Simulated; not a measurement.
# ZrBiS3: one candidate structure, part 2 of 3

Aim: relax ZrBiS3 from this start, hexagonal perovskite (2H) type (P6_3/mmc, No. 194), and see where it ends.

DFT PBE, scalar-relativistic, plane waves, PAW.

### Step 3. A loose first relaxation

input.yaml reads:

```yaml
crystal:
  lattice:
    - [6.7133579877, 0.0, 0.0]
    - [-3.3566789939, 5.8139385621, 0.0]
    - [0.0, 0.0, 5.7355687248]
  atoms:
    - { symbol: Zr, position: [0.3333333333, 0.6666666667, 0.75] }
    - { symbol: Zr, position: [0.6666666667, 0.3333333333, 0.25] }
    - { symbol: Bi, position: [0.0, 0.0, 0.5] }
    - { symbol: Bi, position: [0.0, 0.0, 0.0] }
    - { symbol: S, position: [0.146, 0.2919999999, 0.25] }
    - { symbol: S, position: [0.854, 0.146, 0.75] }
    - { symbol: S, position: [0.854, 0.7080000001, 0.75] }
    - { symbol: S, position: [0.146, 0.854, 0.25] }
    - { symbol: S, position: [0.7080000001, 0.854, 0.25] }
    - { symbol: S, position: [0.2919999999, 0.146, 0.75] }
basis:
  ecutwfc: 420
kpoints:
  mp_grid: { grid: [3, 3, 4] }
hamiltonian:
  xc: pbe
scf:
  occupations: { method: gaussian, width: 0.1 }
  lower_state_search: "off"
output:
  forces: true
  stress: true
  eigenvalues: true
relax:
  adjacent_minimum: "off"
  f_tol: 0.04
  max_steps: 70
  cell: { stress_tol: 0.4 }
```

Started as:

```
$ dft run input.yaml --threads 1 --pin off --max-ram 2560MiB --backend cpu --events-out ev --progress --plain --runs-dir out
```

Log:

```text
Warning: RAYON_NUM_THREADS=1 ignored (pool sized by the plan → 1); use --threads N
Engine: dft, aarch64-unknown-linux-gnu
Pseudopotentials: kind: paw
Pseudopotential: Zr, paw, valence charge 12, recommended cutoff 420 eV (normal), Zr.paw
Pseudopotential: Bi, paw, valence charge 15, recommended cutoff 420 eV (normal), Bi.paw
Pseudopotential: S, paw, valence charge 6, recommended cutoff 420 eV (normal), S.paw
Functional definition: PBE
  parameter kappa = 0.804
  parameter beta = 0.06672455060314922
  exchange = pbe_x(kappa = kappa, mu = beta*pi^2/3)
  correlation = pbe_c(beta = beta)
Crystal: 10 atoms, lattice volume = 223.865 Å³
Basis set: ecut = 420 eV, 4411 PW (Γ), exchange–correlation on 90×90×80 points (8 copies of the dense FFT grid, shifted against one another)
Bands: 55, of which v1, the nominal top of the filled ones, is band 45 counted from 1 (44 counted from 0)
Symmetry: 24 space group operations
Space group: P63/mmc (ITA 194), of the structure as read, at distance tolerance 6.1e-5 Å
k-points: 9 of 36
Non-local potential: Zr, projectors of the file, l = 0: 3, l = 1: 2, l = 2: 2, l = 3: 2
Non-local potential: Bi, projectors of the file, l = 0: 2, l = 1: 2, l = 2: 2, l = 3: 2
Non-local potential: S, projectors of the file, l = 0: 2, l = 1: 2, l = 2: 2
PAW form: soft (Blöchl's): semilocal exchange-correlation on the pseudo side does not see the compensation charge
PAW one-centre angular grid: Zr, 590 points (default); XC on 64 Gauss nodes
PAW one-centre angular grid: Bi, 590 points (default); XC on 64 Gauss nodes
PAW one-centre angular grid: S, 110 points (default); XC on 64 Gauss nodes
Initial density: superposition of atomic densities (neutral atoms: chi_scale 0, normalization atom), corrected by the library's trained network
Initial wavefunctions: pseudopotential atomic-orbital guess
Functional: x = pbe(κ = 0.804, μ = 0.2195149727645171), c = pbe(β = 0.06672455060314922)
SCF iter   1: F=—  HF=-38552.280879 eV  |F-HF|=—  |Δ(HF+E_count)|=         —  Δρ=4.88e-3  dr2=6.50e-2  ethr=1.77e-3  ⟨swp⟩=7.6  Hψ=2240  notcnv=0
preconditioner: auto → Kerker (q_TF=auto, 2.344 Å⁻¹)  [metal: Δε(μ)=0.052 eV  Ē_g=7.202 eV  σ=0.100 eV  W_gap=0.28  n_scr=46 (ndim 8)  ℏωp=17.8 eV  f_vac=0.000  D(μ)=18.04/eV (n_scr^D=204)]
SCF iter   2: F=—  HF=-38552.259874 eV  |F-HF|=—  |Δ(HF+E_count)|=   2.10e-2  Δρ=2.84e-3  dr2=2.86e-2  ethr=7.22e-5  ⟨swp⟩=1.9  Hψ=640  notcnv=0
SCF iter   3: F=—  HF=-38552.256357 eV  |F-HF|=—  |Δ(HF+E_count)|=   3.52e-3  Δρ=6.81e-4  dr2=2.33e-3  ethr=3.18e-5  ⟨swp⟩=2.0  Hψ=656  notcnv=0
SCF iter   4: F=—  HF=-38552.256297 eV  |F-HF|=—  |Δ(HF+E_count)|=   5.94e-5  Δρ=2.78e-4  dr2=4.05e-4  ethr=2.59e-6  ⟨swp⟩=2.3  Hψ=764  notcnv=0
SCF iter   5: F=—  HF=-38552.256353 eV  |F-HF|=—  |Δ(HF+E_count)|=   5.55e-5  Δρ=8.68e-5  dr2=2.63e-5  ethr=4.50e-7  ⟨swp⟩=2.0  Hψ=659  notcnv=0
SCF iter   6: F=—  HF=-38552.256451 eV  |F-HF|=—  |Δ(HF+E_count)|=   9.80e-5  Δρ=3.07e-5  dr2=3.18e-6  ethr=2.92e-8  ⟨swp⟩=2.0  Hψ=741  notcnv=0
SCF iter   7: F=—  HF=-38552.256453 eV  |F-HF|=—  |Δ(HF+E_count)|=   1.91e-6  Δρ=6.83e-6  dr2=1.09e-7  ethr=3.53e-9  ⟨swp⟩=2.3  Hψ=849  notcnv=0
SCF iter   8: F=-38552.256453 eV  HF=-38552.256453 eV  |F-HF|=5.91e-9  |Δ(HF+E_count)|=   1.00e-7  Δρ=1.86e-6  dr2=6.33e-9  ethr=1.11e-10  ⟨swp⟩=9.4  Hψ=2306  notcnv=0
SCF 1 converged in 8 iterations: F = -38552.256453 eV  dr2 = 6.33e-9
relax step   1: F+E_penalty+E_count = -38552.25645284 eV  Δ(F+E_penalty+E_count) = +0.000e0 eV  max|allowed force component| = 1.271e1 eV/Å  Δτ_max = 0.0000 Å  P = +42.512 GPa  Ω = 223.865 Å³  (8 SCF iters, dr2 threshold 1.00e-7 eV, accepted)
Crystal: 10 atoms, lattice volume = 238.030 Å³
Basis set: ecut = 420 eV, 4639 PW (Γ), exchange–correlation on 90×90×80 points (8 copies of the dense FFT grid, shifted against one another)
Initial density: handed on by an earlier stage of this run
Initial wavefunctions: those handed on with the density
iter 1 solved again at ethr=1.19e-3 eV; its pass at ethr=3.10e-3 eV (dr2=1.07e0 eV) is discarded
SCF iter   1: F=—  HF=-38565.229540 eV  |F-HF|=—  |Δ(HF+E_count)|=         —  Δρ=1.46e-2  dr2=1.10e0  ethr=1.19e-3  ⟨swp⟩=1.0  Hψ=2766  notcnv=0
preconditioner: auto → Kerker (q_TF=auto, 2.320 Å⁻¹)  [metal: Δε(μ)=0.027 eV  Ē_g=6.983 eV  σ=0.100 eV  W_gap=0.15  n_scr=46 (ndim 8)  ℏωp=17.4 eV  f_vac=0.000  D(μ)=18.80/eV (n_scr^D=204)]
SCF iter   2: F=—  HF=-38565.094127 eV  |F-HF|=—  |Δ(HF+E_count)|=   1.35e-1  Δρ=8.77e-3  dr2=4.14e-1  ethr=1.19e-3  ⟨swp⟩=2.0  Hψ=556  notcnv=0
SCF iter   3: F=—  HF=-38565.023023 eV  |F-HF|=—  |Δ(HF+E_count)|=   7.11e-2  Δρ=1.13e-3  dr2=3.61e-3  ethr=4.60e-4  ⟨swp⟩=2.6  Hψ=682  notcnv=0
SCF iter   4: F=—  HF=-38565.024415 eV  |F-HF|=—  |Δ(HF+E_count)|=   1.39e-3  Δρ=3.65e-4  dr2=3.83e-4  ethr=4.01e-6  ⟨swp⟩=2.0  Hψ=960  notcnv=0
SCF iter   5: F=—  HF=-38565.024463 eV  |F-HF|=—  |Δ(HF+E_count)|=   4.80e-5  Δρ=1.27e-4  dr2=3.54e-5  ethr=4.26e-7  ⟨swp⟩=2.8  Hψ=910  notcnv=0
SCF iter   6: F=—  HF=-38565.024485 eV  |F-HF|=—  |Δ(HF+E_count)|=   2.13e-5  Δρ=4.84e-5  dr2=7.18e-6  ethr=3.93e-8  ⟨swp⟩=2.1  Hψ=701  notcnv=0
SCF iter   7: F=-38565.024486 eV  HF=-38565.024485 eV  |F-HF|=6.00e-8  |Δ(HF+E_count)|=   9.64e-7  Δρ=1.79e-5  dr2=7.56e-7  ethr=1.11e-9  ⟨swp⟩=5.9  Hψ=2491  notcnv=0
SCF 2 converged in 7 iterations: F = -38565.024486 eV  dr2 = 7.56e-7
relax step   2: F+E_penalty+E_count = -38565.02448553 eV  Δ(F+E_penalty+E_count) = -1.277e1 eV  max|allowed force component| = 5.327e0 eV/Å  Δτ_max = 0.1949 Å  P = +13.799 GPa  Ω = 238.030 Å³  energy of the carried Pulay correction = -4.017e-3 eV  (7 SCF iters, dr2 threshold 1.00e-6 eV, accepted)
Crystal: 10 atoms, lattice volume = 227.195 Å³
Basis set: ecut = 420 eV, 4423 PW (Γ), exchange–correlation on 90×90×80 points (8 copies of the dense FFT grid, shifted against one another)
iter 1 solved again at ethr=8.47e-5 eV; its pass at ethr=3.10e-3 eV (dr2=7.62e-2 eV) is discarded
SCF iter   1: F=—  HF=-38569.068930 eV  |F-HF|=—  |Δ(HF+E_count)|=         —  Δρ=6.46e-3  dr2=7.69e-2  ethr=8.47e-5  ⟨swp⟩=1.3  Hψ=2736  notcnv=0
preconditioner: auto → Kerker (q_TF=auto, 2.338 Å⁻¹)  [metal: Δε(μ)=0.049 eV  Ē_g=6.989 eV  σ=0.100 eV  W_gap=0.27  n_scr=46 (ndim 8)  ℏωp=18.1 eV  f_vac=0.000  D(μ)=16.77/eV (n_scr^D=186)]
SCF iter   2: F=—  HF=-38569.064495 eV  |F-HF|=—  |Δ(HF+E_count)|=   4.43e-3  Δρ=3.86e-3  dr2=2.69e-2  ethr=8.47e-5  ⟨swp⟩=1.3  Hψ=499  notcnv=0
SCF iter   3: F=—  HF=-38569.064588 eV  |F-HF|=—  |Δ(HF+E_count)|=   9.25e-5  Δρ=5.14e-4  dr2=5.13e-4  ethr=2.99e-5  ⟨swp⟩=2.1  Hψ=696  notcnv=0
SCF iter   4: F=—  HF=-38569.064775 eV  |F-HF|=—  |Δ(HF+E_count)|=   1.87e-4  Δρ=1.75e-4  dr2=5.08e-5  ethr=5.70e-7  ⟨swp⟩=2.3  Hψ=824  notcnv=0
SCF iter   5: F=—  HF=-38569.064816 eV  |F-HF|=—  |Δ(HF+E_count)|=   4.15e-5  Δρ=4.36e-5  dr2=4.07e-6  ethr=5.65e-8  ⟨swp⟩=2.0  Hψ=685  notcnv=0
SCF iter   6: F=-38569.064817 eV  HF=-38569.064818 eV  |F-HF|=1.65e-8  |Δ(HF+E_count)|=   1.39e-6  Δρ=1.01e-5  dr2=2.66e-7  ethr=1.11e-9  ⟨swp⟩=7.4  Hψ=2323  notcnv=0
SCF 3 converged in 6 iterations: F = -38569.064817 eV  dr2 = 2.66e-7
relax step   3: F+E_penalty+E_count = -38569.06481748 eV  Δ(F+E_penalty+E_count) = -4.040e0 eV  max|allowed force component| = 2.400e0 eV/Å  Δτ_max = 0.1945 Å  P = +7.270 GPa  Ω = 227.195 Å³  energy of the carried Pulay correction = -9.668e-4 eV  (6 SCF iters, dr2 threshold 1.00e-6 eV, accepted)
[... 12 lines left out ...]
relax step   4: F+E_penalty+E_count = -38570.09357524 eV  Δ(F+E_penalty+E_count) = -1.029e0 eV  max|allowed force component| = 3.269e-1 eV/Å  Δτ_max = 0.1355 Å  P = +3.461 GPa  Ω = 225.159 Å³  energy of the carried Pulay correction = -3.774e-4 eV  (6 SCF iters, dr2 threshold 1.00e-6 eV, accepted)
[... 12 lines left out ...]
relax step   5: F+E_penalty+E_count = -38570.20827145 eV  Δ(F+E_penalty+E_count) = -1.147e-1 eV  max|allowed force component| = 1.024e-1 eV/Å  Δτ_max = 0.0081 Å  P = +0.725 GPa  Ω = 232.972 Å³  energy of the carried Pulay correction = -2.611e-3 eV  (6 SCF iters, dr2 threshold 1.00e-6 eV, accepted)
[... 12 lines left out ...]
relax step   6: F+E_penalty+E_count = -38570.21633352 eV  Δ(F+E_penalty+E_count) = -8.062e-3 eV  max|allowed force component| = 7.370e-3 eV/Å  Δτ_max = 0.0084 Å  P = +0.042 GPa  Ω = 234.676 Å³  energy of the carried Pulay correction = -3.088e-3 eV  (6 SCF iters, dr2 threshold 1.00e-6 eV, accepted)
Basis set: ecut = 420 eV, 4567 PW (Γ), exchange–correlation on 96×96×80 points (8 copies of the dense FFT grid, shifted against one another)
Initial wavefunctions: pseudopotential atomic-orbital guess (no wavefunctions were taken with the density)
iter 1 solved again at ethr=3.13e-7 eV; its pass at ethr=3.10e-3 eV (dr2=2.82e-4 eV) is discarded
SCF iter   1: F=—  HF=-38570.217307 eV  |F-HF|=—  |Δ(HF+E_count)|=         —  Δρ=1.72e-4  dr2=2.32e-6  ethr=3.13e-7  ⟨swp⟩=3.1  Hψ=3510  notcnv=0
preconditioner: auto → Kerker (q_TF=auto, 2.326 Å⁻¹)  [metal: Δε(μ)=0.033 eV  Ē_g=6.675 eV  σ=0.100 eV  W_gap=0.18  n_scr=46 (ndim 8)  ℏωp=17.8 eV  f_vac=0.000  D(μ)=17.98/eV (n_scr^D=198)]
SCF iter   2: F=—  HF=-38570.217683 eV  |F-HF|=—  |Δ(HF+E_count)|=   3.75e-4  Δρ=8.72e-5  dr2=5.90e-7  ethr=2.57e-9  ⟨swp⟩=2.8  Hψ=821  notcnv=0
SCF iter   3: F=—  HF=-38570.217805 eV  |F-HF|=—  |Δ(HF+E_count)|=   1.22e-4  Δρ=3.01e-6  dr2=3.97e-9  ethr=7.11e-12  ⟨swp⟩=5.6  Hψ=2669  notcnv=0
iter 4 did not close the SCF: its close was put off for the readings that it lacked (scf_convergence_deferred on its scf_iter line)
SCF iter   4: F=-38570.217805 eV  HF=-38570.217805 eV  |F-HF|=4.00e-10  |Δ(HF+E_count)|=   9.12e-8  Δρ=5.00e-7  dr2=5.85e-10  ethr=4.41e-12  ⟨swp⟩=2.3  Hψ=806  notcnv=0
iter 5 did not close the SCF: its close was put off for the readings that it lacked (scf_convergence_deferred on its scf_iter line)
SCF iter   5: F=-38570.217805 eV  HF=-38570.217805 eV  |F-HF|=2.18e-11  |Δ(HF+E_count)|=  5.38e-10  Δρ=1.70e-7  dr2=9.71e-11  ethr=1.00e-12  ⟨swp⟩=2.1  Hψ=711  notcnv=0
SCF iter   6: F=-38570.217805 eV  HF=-38570.217805 eV  |F-HF|=7.28e-12  |Δ(HF+E_count)|=  2.91e-11  Δρ=6.68e-8  dr2=1.85e-11  ethr=1.00e-12  ⟨swp⟩=1.2  Hψ=1104  notcnv=0
SCF 7 converged in 6 iterations: F = -38570.217805 eV  dr2 = 1.85e-11
relax step   7: F+E_penalty+E_count = -38570.21780486 eV  Δ(F+E_penalty+E_count) = -1.471e-3 eV  max|allowed force component| = 7.186e-3 eV/Å  Δτ_max = 0.0000 Å  P = +0.017 GPa  Ω = 234.676 Å³  stress off target by 6.84e-2 GPa  SCF on the basis re-selected at this cell (its energy is not comparable with the rows above)  (6 SCF iters)
basis re-selected at this cell: Δ(F+E_penalty+E_count) = -1.471e-3 eV, ΔP = -0.025 GPa vs the last step (what re-selecting the basis moved, of the pressure what is left beyond the Pulay correction that the steps carried, after the strain that the cell walked since its last selection, with what the two solves' SCF thresholds leave and, on support functions, any second-order correction that the steps lacked; it is no measure of the basis error at this ecutwfc). The dense FFT grid was sized anew with the basis: this SCF ran on 48×48×40 points, the steps before it on 45×45×40, so part of this shift can come from that change (see relax.cell in the input reference). This SCF's stress stands 6.84e-2 GPa from its target on what of the cell is left free (relax.cell.stress_tol is 4.00e-1 GPa) and its largest allowed force component is 7.19e-3 eV/Å (relax.f_tol is 4.00e-2 eV/Å): within both
SCF converged after 6 iterations
Free energy (F): -38570.217805 eV
Harris-Foulkes:  -38570.217805 eV  (|F-HF|=7.28e-12)
Internal energy: -38570.127913 eV  (E = F + TS)
E sigma→0 (E₀):  -38570.172859 eV
Entropy (-TS):   -0.089892 eV (-8.989 meV/atom)
Fermi energy:    9.705253 eV
--- Per-component energies (eV) ---
  E_band       = -480.519434
  E_kinetic    = 1893.120465
  E_local      = -5640.970372  (includes V_loc(G=0)·N_el)
  E_nonlocal   = 1462.648621
  E_hartree    = 1877.124709
  E_xc         = -1202.928458
  E_vxc        = -1187.251726  (∫ρ·V_xc dr)
  E_paw        = -30835.814904  (= ΣΔE_a)
  E_vpaw       = -762.315233  (= ΣTr[D̂ρ^β])
  E_aug_tail   = -0.000781  (compensation charges beyond the density's cutoff)
  E_ewald      = -6123.307193
  E_smearing   = -0.089892  (= −TS)
  E_closure    = 0.000000  (closes the sum)
  Σ components = -38570.217805   (vs F -38570.217805, Δ=0.00e0)
--- Forces (eV/Å), atoms counted from 1 ---
  atom   1  Zr    -0.00000000     0.00000000     0.00000000
  atom   2  Zr     0.00000000    -0.00000000    -0.00000000
  atom   3  Bi    -0.00000000     0.00000000     0.00000000
  atom   4  Bi     0.00000000     0.00000000    -0.00000000
  atom   5  S     -0.00000000     0.00718616     0.00000000
  atom   6  S     -0.00622340     0.00359308     0.00000000
  atom   7  S      0.00000000    -0.00718616    -0.00000000
  atom   8  S      0.00622340    -0.00359308    -0.00000000
  atom   9  S     -0.00622340    -0.00359308     0.00000000
  atom  10  S      0.00622340     0.00359308    -0.00000000
  max |Σ_I F_I| component: 5.64e-17 eV/Å
--- Stress (GPa, compression-positive) ---
        0.060413       0.000000       0.000000
        0.000000       0.060413      -0.000000
        0.000000      -0.000000      -0.068359
  P = ⅓ Tr σ = 0.0175 GPa (0.175 kbar)
--- Band table (eV; the first three rows and the last of 9) ---
  k-point 0: bands = ["-41.5220", "-41.5218", "-19.4933", "-19.4899", "-19.3939", "-19.3939", "-19.3911", "-19.3911", "-14.3775", "-14.1359", "-14.1359", "-13.9273", "-13.9273", "-13.9010", "-13.9010", "-13.8482", "-13.8482", "-13.7083", "-6.0729", "-4.0151", "-3.2216", "-3.2216", "-2.4947", "-2.4947", "-1.6406", "-0.9602", "2.2394", "4.7810", "4.7810", "4.9766", "4.9766", "5.2409", "5.2409", "6.2755", "6.7488", "6.7964", "6.7964", "7.0424", "8.0213", "8.0471", "8.0471", "8.7119", "8.7119", "9.0017", "9.1865", "9.5937", "9.5937", "9.7375", "9.7739", "9.8366", "9.8366", "10.2108", "10.2108", "10.4267", "10.4267"]
  k-point 1: bands = ["-41.5220", "-41.5218", "-19.4931", "-19.4907", "-19.3935", "-19.3935", "-19.3915", "-19.3915", "-14.2804", "-14.0971", "-14.0971", "-13.9214", "-13.9214", "-13.9187", "-13.9187", "-13.8778", "-13.8778", "-13.8070", "-5.8557", "-4.4372", "-3.1196", "-3.1196", "-2.6063", "-2.6063", "-1.5604", "-1.1471", "3.1619", "4.4956", "4.4956", "4.5472", "4.5472", "5.8811", "6.0554", "6.0993", "6.0993", "7.0663", "7.2661", "7.2661", "8.0562", "8.0562", "8.1434", "8.5099", "8.5099", "8.8313", "9.5025", "9.5025", "9.6548", "9.6548", "9.7391", "9.7399", "9.9124", "10.1106", "10.1106", "10.2610", "10.2610"]
  k-point 2: bands = ["-41.5219", "-41.5219", "-19.4922", "-19.4922", "-19.3925", "-19.3925", "-19.3925", "-19.3925", "-14.0445", "-14.0445", "-14.0030", "-14.0030", "-14.0030", "-14.0030", "-13.9059", "-13.9059", "-13.9059", "-13.9059", "-5.2420", "-5.2420", "-2.8677", "-2.8677", "-2.8677", "-2.8677", "-1.3752", "-1.3752", "4.3358", "4.3358", "4.3358", "4.3358", "4.6921", "4.6921", "6.3829", "6.3829", "7.1903", "7.1903", "7.1903", "7.1903", "8.1893", "8.1893", "8.1893", "8.1893", "8.4639", "8.4639", "9.5624", "9.5624", "9.6095", "9.6095", "9.6095", "9.6095", "9.8401", "9.8401", "9.8401", "9.8401", "10.6865"]
  k-point 8: bands = ["-41.5219", "-41.5219", "-19.4922", "-19.4922", "-19.3926", "-19.3926", "-19.3926", "-19.3926", "-14.0445", "-14.0445", "-14.0032", "-14.0032", "-14.0030", "-14.0030", "-13.9059", "-13.9059", "-13.9059", "-13.9059", "-4.8212", "-4.8212", "-3.9671", "-3.9671", "-2.8952", "-2.8952", "-0.1768", "-0.1768", "3.8489", "3.8489", "4.2491", "4.2491", "5.4622", "5.4622", "5.9349", "5.9349", "6.1308", "6.1308", "6.5608", "6.5608", "7.2179", "7.2179", "7.9513", "7.9513", "8.8333", "8.8333", "9.7370", "9.7370", "9.9687", "9.9687", "10.5230", "10.5230", "10.6476", "10.6476", "10.6595", "10.6595", "11.8833"]
--- Relaxed structure (6 steps of the walk, 6 accepted, 1 SCFs on fresh bases) ---
  F+E_penalty+E_count = -38570.21780486 eV   max|allowed force component| = 7.186e-3 eV/Å   (the final SCF, on the basis selected at the relaxed cell)
  cell:  # Å, volume = 234.6763 Å³
    - [6.747201582500754, 2.9013003677118776e-11, 5.322165049502575e-18]
    - [-3.373600791275503, 5.8432479748857125, -2.6610825247711104e-18]
    - [4.547000690554651e-18, -3.881028053675825e-33, 5.952388839888567]
  atoms:
    - { symbol: Zr, position: [0.33333333333333326, 0.6666666666666667, 0.7499999999999999] }
    - { symbol: Zr, position: [0.6666666666666667, 0.33333333333333326, 0.24999999999999997] }
    - { symbol: Bi, position: [-1.4082733203456609e-18, 6.991573947052761e-30, 0.49999999999999994] }
    - { symbol: Bi, position: [-1.4082733203456619e-18, 6.991789266573344e-30, -5.278852912436061e-34] }
    - { symbol: S, position: [0.19256570969190595, 0.3851314193838119, 0.24999999999999997] }
    - { symbol: S, position: [0.8074342903080939, 0.192565709691906, 0.7499999999999999] }
    - { symbol: S, position: [0.807434290308094, 0.6148685806161881, 0.7499999999999999] }
    - { symbol: S, position: [0.19256570969190595, 0.8074342903080939, 0.24999999999999997] }
    - { symbol: S, position: [0.6148685806161879, 0.8074342903080938, 0.24999999999999997] }
    - { symbol: S, position: [0.385131419383812, 0.19256570969190598, 0.7499999999999999] }
```

Run time: 1.7 min. Hardware: 1 thread of Arm Neoverse N1, shared host; peak memory 0.58 GiB.

Step by step:

```csv
step,energy from step 1 (eV/cell),largest force component (eV/Å),pressure (GPa),volume (Å³)
1,0.0000,12.7116,42.51,223.87
2,-12.7680,5.3268,13.80,238.03
3,-16.8084,2.3998,7.27,227.19
4,-17.8371,0.3269,3.46,225.16
5,-17.9518,0.1024,0.73,232.97
6,-17.9599,0.0074,0.04,234.68
7,-17.9614,0.0072,0.02,234.68
```

Step 1 is the start. Step 7 repeats the geometry before it on a plane-wave basis chosen anew for that cell, so its energy need not be comparable with the rows above.

|  | before | after | change |
| --- | --- | --- | --- |
| a (Å) | 6.713 | 6.747 | +0.5 % |
| b (Å) | 6.713 | 6.747 | +0.5 % |
| c (Å) | 5.736 | 5.952 | +3.8 % |
| volume (Å³/atom) | 22.39 | 23.47 | +4.8 % |
| shortest distance (Å) | 2.222 | 2.698 | +21.4 % |
| space group (0.01 Å) | P6_3/mmc | P6_3/mmc | same |

Forces and stress were held to the start's 24 operations: a distortion of lower symmetry was not tested.

(Part 2 of 3 ends here.)
